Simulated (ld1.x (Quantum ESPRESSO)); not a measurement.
**A PAW potential for Ir, from input to tests**

Aim: build the potential from the settings below, then test how well it stands in for the atom: other configurations, scattering, ghost states and the plane-wave cutoff that it needs.

Program: ld1.x (Quantum ESPRESSO) 7.5. Reference atom: PBE, scalar-relativistic, spherical and spin-unpolarised. All values are calculated.

**1. The design**

Typed settings, in words:

* element: iridium (Ir, Z = 77)
* type: PAW
* frozen core: [Kr] 4d10 4f14
* valence charge: 17
* reference configuration: 5s2 5p6 5d7 6s2 6p0
* partial waves: 5s (bound): rcut 1.45, rcutus 1.60 bohr; 6s (bound): rcut 1.45, rcutus 1.60 bohr; 5p (bound): rcut 1.50, rcutus 1.70 bohr; 6p (bound, empty): rcut 1.50, rcutus 1.70 bohr; 5d (bound): rcut 1.45, rcutus 2.00 bohr; 5d channel at -0.05 Ry: rcut 1.45, rcutus 2.00 bohr
* local potential: all-electron potential smoothed inside 1.30 bohr (lloc = -1)
* core correction: Bessel-smoothed model core, default radius (core density twice the valence density)
* augmentation charge: BESSEL, radius 1.10 bohr

The outer shells as boxes (Hund's rule for the drawing; the calculation is spin-unpolarised):

```
[Kr] core
4d [↑↓][↑↓][↑↓][↑↓][↑↓]
4f [↑↓][↑↓][↑↓][↑↓][↑↓][↑↓][↑↓]
5s [↑↓]
5p [↑↓][↑↓][↑↓]
5d [↑↓][↑↓][↑ ][↑ ][↑ ]
6s [↑↓]
6p [  ][  ][  ]
```

An earlier all-electron run gives the scale for the radii.

All-electron outer shells of the reference configuration (PBE, scalar-relativistic, ld1.x):

```json
{"shell": "4d", "level (eV)": "-290.99", "outermost node (bohr)": "0.21", "outermost maximum (bohr)": "0.42"}
{"shell": "5s", "level (eV)": "-97.99", "outermost node (bohr)": "0.50", "outermost maximum (bohr)": "0.89"}
{"shell": "4f", "level (eV)": "-62.19", "outermost node (bohr)": "–", "outermost maximum (bohr)": "0.39"}
{"shell": "5p", "level (eV)": "-54.70", "outermost node (bohr)": "0.54", "outermost maximum (bohr)": "1.01"}
{"shell": "5d", "level (eV)": "-7.15", "outermost node (bohr)": "0.59", "outermost maximum (bohr)": "1.29"}
{"shell": "6s", "level (eV)": "-6.33", "outermost node (bohr)": "1.17", "outermost maximum (bohr)": "2.38"}
{"shell": "6p", "level (eV)": "-1.22", "outermost node (bohr)": "1.39", "outermost maximum (bohr)": "3.47"}
```

**2. The generation run**

Input file Ir.in:

```
 &input
   title='Ir', zed=77., rel=1, dft='PBE', iswitch=3,
   config='[Xe] 4f14 5d7 6s2 6p0',
   nld=3, rlderiv=2.20, eminld=-9.0, emaxld=5.0, deld=0.04
 /
 &inputp
   pseudotype=3, lpaw=.true., tm=.true., lloc=-1, rcloc=1.30,
   nlcc=.true., new_core_ps=.true.,
   which_augfun='BESSEL', rmatch_augfun=1.10,
   file_pseudopw='Ir.UPF', file_wfcaegen='ae.wfc', file_wfcncgen='nc.wfc', file_beta='beta', file_chi='chi', file_wfcusgen='us.wfc'
 /
6
5S  1  0   2.00   0.00  1.45  1.60  0.0
6S  2  0   2.00   0.00  1.45  1.60  0.0
5P  2  1   6.00   0.00  1.50  1.70  0.0
6P  3  1   0.00   0.00  1.50  1.70  0.0
5D  3  2   7.00   0.00  1.45  2.00  0.0
5D  3  2   0.00  -0.05  1.45  2.00  0.0
 &test
   configts(1)='5s2 5p6 5d7 6s2 6p0'
 /
```

Run with:

```
ld1.x < Ir.in > Ir.out
```

Output in Ir.out (without the banner and most projector matrices):

```text
     Program LD1 v.7.5
     --------------------------- All-electron run ----------------------------

     Ir
     scalar relativistic calculation

     atomic number is 77.00
     dft =PBE   lsd =0 sic =0 latt =0  beta=0.20 tr2=1.0E-14
     Exchange-correlation= PBE
                           (   1   4   3   4   0   0   0)
     mesh =1277 r(mesh) = 100.10249 a.u. xmin = -7.00 dx = 0.01250
     1 Ry =  13.60569312 eV, c = 137.03599908

     n l     nl                  e(Ry)          e(Ha)          e(eV)
     1 0     1S 1( 2.00)     -5596.0956     -2798.0478    -76138.7589
     2 0     2S 1( 2.00)      -978.9318      -489.4659    -13319.0457
     2 1     2P 1( 6.00)      -850.3235      -425.1617    -11569.2402
     3 0     3S 1( 2.00)      -228.9657      -114.4829     -3115.2374
     3 1     3P 1( 6.00)      -191.3673       -95.6836     -2603.6843
     4 0     4S 1( 2.00)       -48.8466       -24.4233      -664.5919
     4 1     4P 1( 6.00)       -36.5182       -18.2591      -496.8553
     3 2     3D 1(10.00)      -150.0207       -75.0104     -2041.1361
     5 0     5S 1( 2.00)        -7.2018        -3.6009       -97.9852
     5 1     5P 1( 6.00)        -4.0202        -2.0101       -54.6982
     4 2     4D 1(10.00)       -21.3872       -10.6936      -290.9872
     4 3     4F 1(14.00)        -4.5710        -2.2855       -62.1919
     5 2     5D 1( 7.00)        -0.5253        -0.2627        -7.1472
     6 0     6S 1( 2.00)        -0.4653        -0.2327        -6.3309
     6 1     6P 1( 0.00)        -0.0894        -0.0447        -1.2160

     final scf error:  5.4E-15 reached in  24 iterations

     Etot =  -35655.108730 Ry,  -17827.554365 Ha, -485112.467649 eV

     Ekin =   39651.015484 Ry,   19825.507742 Ha,  539479.548692 eV
     Encl =  -88486.601676 Ry,  -44243.300838 Ha,-1203921.547906 eV
     Eh   =   13872.563745 Ry,    6936.281873 Ha,  188745.845145 eV
     Exc  =    -692.086283 Ry,    -346.043141 Ha,   -9416.313581 eV

     normalization and overlap integrals

     s(1S/1S) =  1.000000  <r> =   0.0174  <r2> =    0.0004  r(max) =   0.0108
     s(2S/2S) =  1.000000  <r> =   0.0736  <r2> =    0.0064  r(max) =   0.0620
     s(2P/2P) =  1.000000  <r> =   0.0662  <r2> =    0.0054  r(max) =   0.0514
     s(3S/3S) =  1.000000  <r> =   0.1904  <r2> =    0.0415  r(max) =   0.1749
     s(3P/3P) =  1.000000  <r> =   0.1913  <r2> =    0.0424  r(max) =   0.1749
     s(4S/4S) =  1.000000  <r> =   0.4233  <r2> =    0.2022  r(max) =   0.3990
     s(4P/4P) =  1.000000  <r> =   0.4505  <r2> =    0.2307  r(max) =   0.4195
     s(3D/3D) =  1.000000  <r> =   0.1733  <r2> =    0.0352  r(max) =   0.1414
     s(5S/5S) =  1.000000  <r> =   0.9777  <r2> =    1.0729  r(max) =   0.8880
     s(5P/5P) =  1.000000  <r> =   1.1338  <r2> =    1.4555  r(max) =   1.0062
     s(4D/4D) =  1.000000  <r> =   0.4784  <r2> =    0.2647  r(max) =   0.4247
     s(4F/4F) =  1.000000  <r> =   0.5352  <r2> =    0.3510  r(max) =   0.3940
     s(5D/5D) =  1.000000  <r> =   1.7200  <r2> =    3.5688  r(max) =   1.2920
     s(6S/6S) =  1.000000  <r> =   2.8992  <r2> =    9.6485  r(max) =   2.3838
     s(6P/6P) =  1.000000  <r> =   4.6523  <r2> =   25.8301  r(max) =   3.4684

     ------------------------ End of All-electron run ------------------------

     --------------------- Generating PAW atomic setup --------------------

      Generating local potential from pseudized AE potential:
      Matching radius rcloc =   1.3000

      Local pseudo, rcloc= 1.292 Estimated cut-off energy=    15.12 Ry

      Computing core charge for nlcc:

       r > 0.77 : true rho core
      Core charge pseudized with two Bessel functions
      Integrated core pseudo-charge :  31.08
      Wfc-us  5S rcutus= 1.618  Estimated cut-off energy=    21.41 Ry
      Wfc-us  6S rcutus= 1.618  Estimated cut-off energy=    43.16 Ry
      Wfc-us  5P rcutus= 1.701  Estimated cut-off energy=    29.41 Ry
      Wfc-us  6P rcutus= 1.701  Estimated cut-off energy=    53.33 Ry
      Wfc-us  5D rcutus= 1.976  Estimated cut-off energy=    29.71 Ry
      Wfc-us  5D rcutus= 1.976  Estimated cut-off energy=    31.97 Ry

     Required augmentation: BESSEL   radius:    1.100000
     Suggested rho cutoff for augmentation:  80.29 Ry

     Estimated PAW energy = -873.093397 Ryd

     The PAW screened D coefficients
    18.79860    10.11084     0.00000     0.00000     0.00000     0.00000
    10.11084     5.04139     0.00000     0.00000     0.00000     0.00000
     0.00000     0.00000     3.53836     1.79731     0.00000     0.00000
     0.00000     0.00000     1.79731     0.61821     0.00000     0.00000
     0.00000     0.00000     0.00000     0.00000     0.33120     0.23070
     0.00000     0.00000     0.00000     0.00000     0.23070     0.16138

     The PAW descreened D coefficients (US)
     2.85323    -0.03965     0.00000     0.00000     0.00000     0.00000
    -0.03965    -0.75042     0.00000     0.00000     0.00000     0.00000
     0.00000     0.00000     2.59113    -0.74268     0.00000     0.00000
     0.00000     0.00000    -0.74268    -0.67657     0.00000     0.00000
     0.00000     0.00000     0.00000     0.00000     3.07907     2.05961
     0.00000     0.00000     0.00000     0.00000     2.05961     1.37486

     ------------------- End of pseudopotential generation -------------------

     [... the all-electron block is printed once more ...]


     Computing logarithmic derivative in   2.19782
     Computing logarithmic derivative in   2.19782
     Computing the partial wave expansion
     R is outside the sphere for l=    0 j= 0.00
     R is outside the sphere for l=    0 j= 0.00
     R is outside the sphere for l=    1 j= 0.00
     R is outside the sphere for l=    1 j= 0.00
     R is outside the sphere for l=    2 j= 0.00
     R is outside the sphere for l=    2 j= 0.00

     ---------------------- Testing the pseudopotential ----------------------

     Ir
     scalar relativistic calculation

     atomic number is 77.00   valence charge is 17.00
     dft = SLA  PW   PBX  PBC   lsd =0 sic =0 latt =0  beta=0.20 tr2=1.0E-14
     mesh =1277 r(mesh) = 100.10249 xmin = -7.00 dx = 0.01250

     n l     nl             e AE (Ry)        e PS (Ry)    De AE-PS (Ry)
     1 0     5S   1( 2.00)       -7.20178       -7.20173       -0.00005
     2 1     5P   1( 6.00)       -4.02024       -4.02017       -0.00008
     3 2     5D   1( 7.00)       -0.52531       -0.52527       -0.00004
     2 0     6S   1( 2.00)       -0.46532       -0.46531       -0.00000
     3 1     6P   1( 0.00)       -0.08937       -0.08936       -0.00001

     eps = 3.6E-15  iter =  9

     Etot =  -35655.108730 Ry,  -17827.554365 Ha, -485112.467649 eV
     Etotps =  -873.093427 Ry,    -436.546714 Ha,  -11879.041236 eV

     Ekin =     367.671923 Ry,     183.835962 Ha,    5002.431355 eV
     Encl =    -722.211000 Ry,    -361.105500 Ha,   -9826.181241 eV
     Ehrt =     173.531664 Ry,      86.765832 Ha,    2361.018570 eV
     Ecxc =    -692.086014 Ry,    -346.043007 Ha,   -9416.309920 eV
     (Ecc =    -132.699902 Ry,     -66.349951 Ha,   -1805.474149 eV)

     ---------------------- End of pseudopotential test ----------------------
```

Wall time 2.6 s (1 thread of Neoverse-V1, shared host). (Generation and the later configuration tests together.)

All-electron and pseudo partial waves u(r) = r·R(r), from the program's wave files:

```csv
r (bohr),5s AE,5s PS
0.100,0.2210,0.3122
0.200,0.1282,0.6071
0.300,-0.6036,0.8687
0.400,-0.5328,1.0840
0.500,0.0077,1.2437
0.600,0.5690,1.3428
0.700,0.9618,1.3815
0.800,1.1623,1.3637
0.900,1.2112,1.2978
1.000,1.1594,1.1946
1.100,1.0511,1.0666
1.200,0.9179,0.9264
1.300,0.7804,0.7853
1.400,0.6505,0.6527
1.500,0.5341,0.5346
1.600,0.4335,0.4335
1.700,0.3487,0.3487
1.800,0.2785,0.2785
1.900,0.2211,0.2211
2.000,0.1747,0.1747
2.100,0.1375,0.1375
2.200,0.1079,0.1079
2.300,0.0844,0.0844
2.400,0.0659,0.0659
2.500,0.0514,0.0514
2.600,0.0399,0.0399
```

**3. Configuration tests**

Input file Ir.test.in:

```
 &input
   title='Ir', zed=77., rel=1, dft='PBE', iswitch=2,
   config='[Xe] 4f14 5d7 6s2 6p0'
 /
 &test
   file_pseudo='Ir.UPF', nconf=8,
   configts(1)='5s2 5p6 5d7 6s2 6p0',
   configts(2)='5s2 5p6 5d7 6s1 6p0',
   configts(3)='5s2 5p6 5d7 6s0 6p0',
   configts(4)='5s2 5p6 5d6 6s0 6p0',
   configts(5)='5s2 5p6 5d8 6s0 6p0',
   configts(6)='5s2 5p6 5d8 6s1 6p0',
   configts(7)='5s2 5p5 5d7 6s2 6p0',
   configts(8)='5s2 5p6 5d7 6s0 6p1'
 /
```

Run with:

```
ld1.x < Ir.test.in > Ir.test.out
```

Ir.test.out, the pseudopotential blocks:

```text
     ---------------------- Testing the pseudopotential ----------------------

     Ir
     scalar relativistic calculation

     atomic number is 77.00   valence charge is 17.00
     dft =SLA  PW   PBX  PBC   lsd =0 sic =0 latt =0  beta=0.20 tr2=1.0E-14
     mesh =1277 r(mesh) = 100.10249 xmin = -7.00 dx = 0.01250

     n l     nl             e AE (Ry)        e PS (Ry)    De AE-PS (Ry)
     1 0     5S   1( 2.00)       -7.20178       -7.20173       -0.00005
     2 1     5P   1( 6.00)       -4.02024       -4.02017       -0.00008
     3 2     5D   1( 7.00)       -0.52531       -0.52527       -0.00004
     2 0     6S   1( 2.00)       -0.46532       -0.46531       -0.00000
     3 1     6P   1( 0.00)       -0.08937       -0.08936       -0.00001

     eps = 3.6E-15  iter =  9

     Etot =  -35655.108730 Ry,  -17827.554365 Ha, -485112.467649 eV
     Etotps =  -873.093427 Ry,    -436.546714 Ha,  -11879.041236 eV

     Ekin =     367.671923 Ry,     183.835962 Ha,    5002.431355 eV
     Encl =    -722.211000 Ry,    -361.105500 Ha,   -9826.181241 eV
     Ehrt =     173.531664 Ry,      86.765832 Ha,    2361.018570 eV
     Ecxc =    -692.086014 Ry,    -346.043007 Ha,   -9416.309920 eV
     (Ecc =    -132.699902 Ry,     -66.349951 Ha,   -1805.474149 eV)

     ---------------------- End of pseudopotential test ----------------------

     ---------------------- Testing the pseudopotential ----------------------

     Ir
     [...]
     n l     nl             e AE (Ry)        e PS (Ry)    De AE-PS (Ry)
     1 0     5S   1( 2.00)       -7.81304       -7.81205       -0.00099
     2 1     5P   1( 6.00)       -4.63376       -4.63338       -0.00038
     3 2     5D   1( 7.00)       -1.12623       -1.12612       -0.00010
     2 0     6S   1( 1.00)       -0.99710       -0.99697       -0.00013
     3 1     6P   1( 0.00)       -0.52978       -0.52990        0.00013

     eps = 2.1E-15  iter = 11

     Etot =  -35654.382617 Ry,  -17827.191308 Ha, -485102.588376 eV
     Etotps =  -872.367097 Ry,    -436.183549 Ha,  -11869.159016 eV
     dEtot_ae =       0.726113 Ry
     dEtot_ps =       0.726330 Ry,   Delta E=      -0.000217 Ry

     [...]
     ---------------------- End of pseudopotential test ----------------------

     ---------------------- Testing the pseudopotential ----------------------

     Ir
     [...]
     n l     nl             e AE (Ry)        e PS (Ry)    De AE-PS (Ry)
     1 0     5S   1( 2.00)       -8.50154       -8.49968       -0.00186
     2 1     5P   1( 6.00)       -5.32303       -5.32224       -0.00079
     3 2     5D   1( 7.00)       -1.79401       -1.79377       -0.00024
     2 0     6S   1( 0.00)       -1.57894       -1.57866       -0.00028
     3 1     6P   1( 0.00)       -1.03352       -1.03377        0.00025

     eps = 7.3E-15  iter = 12

     Etot =  -35653.098698 Ry,  -17826.549349 Ha, -485085.119762 eV
     Etotps =  -871.082963 Ry,    -435.541481 Ha,  -11851.687479 eV
     dEtot_ae =       2.010033 Ry
     dEtot_ps =       2.010464 Ry,   Delta E=      -0.000432 Ry

     [...]
     ---------------------- End of pseudopotential test ----------------------

     ---------------------- Testing the pseudopotential ----------------------

     Ir
     [...]
     n l     nl             e AE (Ry)        e PS (Ry)    De AE-PS (Ry)
     1 0     5S   1( 2.00)       -9.52275       -9.52286        0.00011
     2 1     5P   1( 6.00)       -6.32449       -6.32517        0.00069
     3 2     5D   1( 6.00)       -2.71097       -2.71126        0.00029
     2 0     6S   1( 0.00)       -2.30919       -2.30909       -0.00009
     3 1     6P   1( 0.00)       -1.66297       -1.66344        0.00046

     eps = 8.1E-15  iter = 17

     Etot =  -35650.853964 Ry,  -17825.426982 Ha, -485054.578605 eV
     Etotps =  -868.837851 Ry,    -434.418925 Ha,  -11821.141170 eV
     dEtot_ae =       4.254766 Ry
     dEtot_ps =       4.255576 Ry,   Delta E=      -0.000810 Ry

     [...]
     ---------------------- End of pseudopotential test ----------------------

     ---------------------- Testing the pseudopotential ----------------------

     Ir
     [...]
     n l     nl             e AE (Ry)        e PS (Ry)    De AE-PS (Ry)
     1 0     5S   1( 2.00)       -7.59788       -7.59535       -0.00253
     2 1     5P   1( 6.00)       -4.43209       -4.43087       -0.00122
     3 2     5D   1( 8.00)       -0.97584       -0.97564       -0.00020
     2 0     6S   1( 0.00)       -0.92093       -0.92081       -0.00012
     3 1     6P   1( 0.00)       -0.48434       -0.48455        0.00021

     eps = 7.8E-15  iter = 12

     Etot =  -35654.474234 Ry,  -17827.237117 Ha, -485103.834890 eV
     Etotps =  -872.458388 Ry,    -436.229194 Ha,  -11870.401096 eV
     dEtot_ae =       0.634496 Ry
     dEtot_ps =       0.635039 Ry,   Delta E=      -0.000543 Ry

     [...]
     ---------------------- End of pseudopotential test ----------------------

     ---------------------- Testing the pseudopotential ----------------------

     Ir
     [...]
     n l     nl             e AE (Ry)        e PS (Ry)    De AE-PS (Ry)
     1 0     5S   1( 2.00)       -7.01381       -7.01225       -0.00156
     2 1     5P   1( 6.00)       -3.84418       -3.84345       -0.00073
     3 2     5D   1( 8.00)       -0.39811       -0.39805       -0.00006
     2 0     6S   1( 1.00)       -0.40788       -0.40787       -0.00001
     3 1     6P   1( 0.00)       -0.06712       -0.06721        0.00009

     eps = 4.2E-15  iter = 13

     Etot =  -35655.133255 Ry,  -17827.566627 Ha, -485112.801320 eV
     Etotps =  -873.117616 Ry,    -436.558808 Ha,  -11879.370338 eV
     dEtot_ae =      -0.024524 Ry
     dEtot_ps =      -0.024189 Ry,   Delta E=      -0.000336 Ry

     [...]
     ---------------------- End of pseudopotential test ----------------------

     ---------------------- Testing the pseudopotential ----------------------

     Ir
     [...]
     n l     nl             e AE (Ry)        e PS (Ry)    De AE-PS (Ry)
     1 0     5S   1( 2.00)       -8.19327       -8.19942        0.00615  !
     2 1     5P   1( 5.00)       -4.97393       -4.97781        0.00388
     3 2     5D   1( 7.00)       -1.35965       -1.36087        0.00122
     2 0     6S   1( 2.00)       -1.09346       -1.09339       -0.00008
     3 1     6P   1( 0.00)       -0.58169       -0.58161       -0.00007

     eps = 2.5E-15  iter = 17

     Etot =  -35650.629221 Ry,  -17825.314611 Ha, -485051.520825 eV
     Etotps =  -868.607253 Ry,    -434.303627 Ha,  -11818.003732 eV
     dEtot_ae =       4.479509 Ry
     dEtot_ps =       4.486174 Ry,   Delta E=      -0.006665 Ry

     [...]
     ---------------------- End of pseudopotential test ----------------------

     ---------------------- Testing the pseudopotential ----------------------

     Ir
     [...]
     n l     nl             e AE (Ry)        e PS (Ry)    De AE-PS (Ry)
     1 0     5S   1( 2.00)       -7.93532       -7.93304       -0.00229
     2 1     5P   1( 6.00)       -4.75600       -4.75501       -0.00099
     3 2     5D   1( 7.00)       -1.23677       -1.23642       -0.00035
     2 0     6S   1( 0.00)       -1.07500       -1.07470       -0.00030
     3 1     6P   1( 1.00)       -0.59048       -0.59066        0.00018

     eps = 7.6E-15  iter = 15

     Etot =  -35653.907016 Ry,  -17826.953508 Ha, -485096.117499 eV
     Etotps =  -871.891842 Ry,    -435.945921 Ha,  -11862.692844 eV
     dEtot_ae =       1.201714 Ry
     dEtot_ps =       1.201585 Ry,   Delta E=       0.000129 Ry

     [...]
     ---------------------- End of pseudopotential test ----------------------
```

The tests as a table, with energies relative to 5s2 5p6 5d7 6s2 6p0.

```csv
valence configuration,charge,ΔE all-electron (eV),error AE − PS (meV)
5s2 5p6 5d7 6s1 6p0,+1,9.879,-3.0
5s2 5p6 5d7 6s0 6p0,+2,27.348,-5.9
5s2 5p6 5d6 6s0 6p0,+3,57.889,-11
5s2 5p6 5d8 6s0 6p0,+1,8.633,-7.4
5s2 5p6 5d8 6s1 6p0,0,-0.334,-4.6
5s2 5p5 5d7 6s2 6p0,+1,60.947,-91
5s2 5p6 5d7 6s0 6p1,+1,16.350,+1.8
```

**4. Scattering by logarithmic derivatives**

Taken from the files of the generation run. The phase is arctan(r·u′/u) with u = r·R, unwrapped, with energies in Ry. A pole is an energy at which the radial function vanishes at the test radius. The pseudo phase is shifted by a multiple of π to meet the all-electron one at the reference energy. Levels narrower than the energy grid can be missing from the poles. Left out: p, where the overlap operator is not positive , so their phases aren't trusted. The last column is the largest difference on the grid between −1 and +1 Ry.

```tsv
channel	radius (bohr)	reference (Ry)	poles AE	poles PS	window around the reference with phases within 0.05 rad (Ry)	largest difference near zero (rad)
s	2.20	-0.47	-7.14, 4.08	-7.14, 4.00	below 4.8	0.000
d	2.20	-0.53	0.43	0.43	below 4.0	0.000
```

Phases (rad) along the scan:

```csv
E (Ry),d AE,d PS,s AE,s PS
-9.00,1.416,1.416,1.395,1.395
-8.52,1.411,1.411,1.384,1.385
-8.04,1.406,1.406,1.368,1.368
-7.56,1.401,1.401,1.315,1.315
-7.08,1.395,1.395,-1.635,-1.635
-6.60,1.388,1.388,-1.734,-1.733
-6.12,1.380,1.380,-1.757,-1.757
-5.64,1.371,1.371,-1.774,-1.774
-5.16,1.360,1.360,-1.790,-1.790
-4.68,1.347,1.347,-1.807,-1.807
-4.20,1.332,1.332,-1.827,-1.827
-3.72,1.313,1.313,-1.850,-1.850
-3.24,1.287,1.287,-1.880,-1.879
-2.76,1.251,1.251,-1.918,-1.918
-2.28,1.196,1.196,-1.971,-1.971
-1.80,1.095,1.095,-2.050,-2.050
-1.32,0.849,0.849,-2.176,-2.176
-0.84,-0.097,-0.097,-2.406,-2.406
-0.36,-1.193,-1.193,-2.860,-2.860
0.12,-1.484,-1.484,-3.549,-3.550
0.60,-1.604,-1.604,-4.056,-4.057
1.08,-1.678,-1.678,-4.315,-4.315
1.56,-1.737,-1.737,-4.455,-4.455
2.04,-1.794,-1.796,-4.541,-4.542
2.52,-1.860,-1.863,-4.600,-4.601
3.00,-1.948,-1.954,-4.644,-4.645
3.48,-2.081,-2.096,-4.678,-4.680
3.96,-2.319,-2.361,-4.706,-4.710
4.44,-2.798,-2.914,-4.731,-4.742
4.92,-3.523,-3.672,-4.754,-5.084
```

**5. Plane-wave convergence, by spherical Bessel functions**

A separate test, outside the generator: the pseudo-atom's Hamiltonian at the reference potential is diagonalised in spherical Bessel functions j_l(qr) that vanish at 20 bohr, with q² up to the cutoff.

No cutoffs are read. The overlap operator is not positive in p (lowest eigenvalue -0.006), so the test is not defined there. The ghost test is not conclusive.

**6. What came out**

| quantity | value |
| --- | --- |
| cutoffs | not determined |
| bound ghosts | not determined |
| largest test error (AE − PS) | -91 meV, for 5s2 5p5 5d7 6s2 6p0 |
| largest phase difference near zero energy, channels read | 0.000 rad |
| lowest eigenvalue of the overlap (Bessel basis) | -0.006 (p) |

What this shows: The overlap operator is not positive definite in p, so a plane-wave run would break down once the basis is large enough. The worst unpolarised test, 5s2 5p5 5d7 6s2 6p0, is off by 91 meV on 60.9 eV; by total energies transferability rates as fair. That test lies far up in energy; among those under 40 eV, nearer to bonding, the largest error is 7.4 meV. No cutoffs are read. Ghosts could not be judged. Near zero energy the phases of the channels with partial waves that could be evaluated agree within 0.001 rad. 
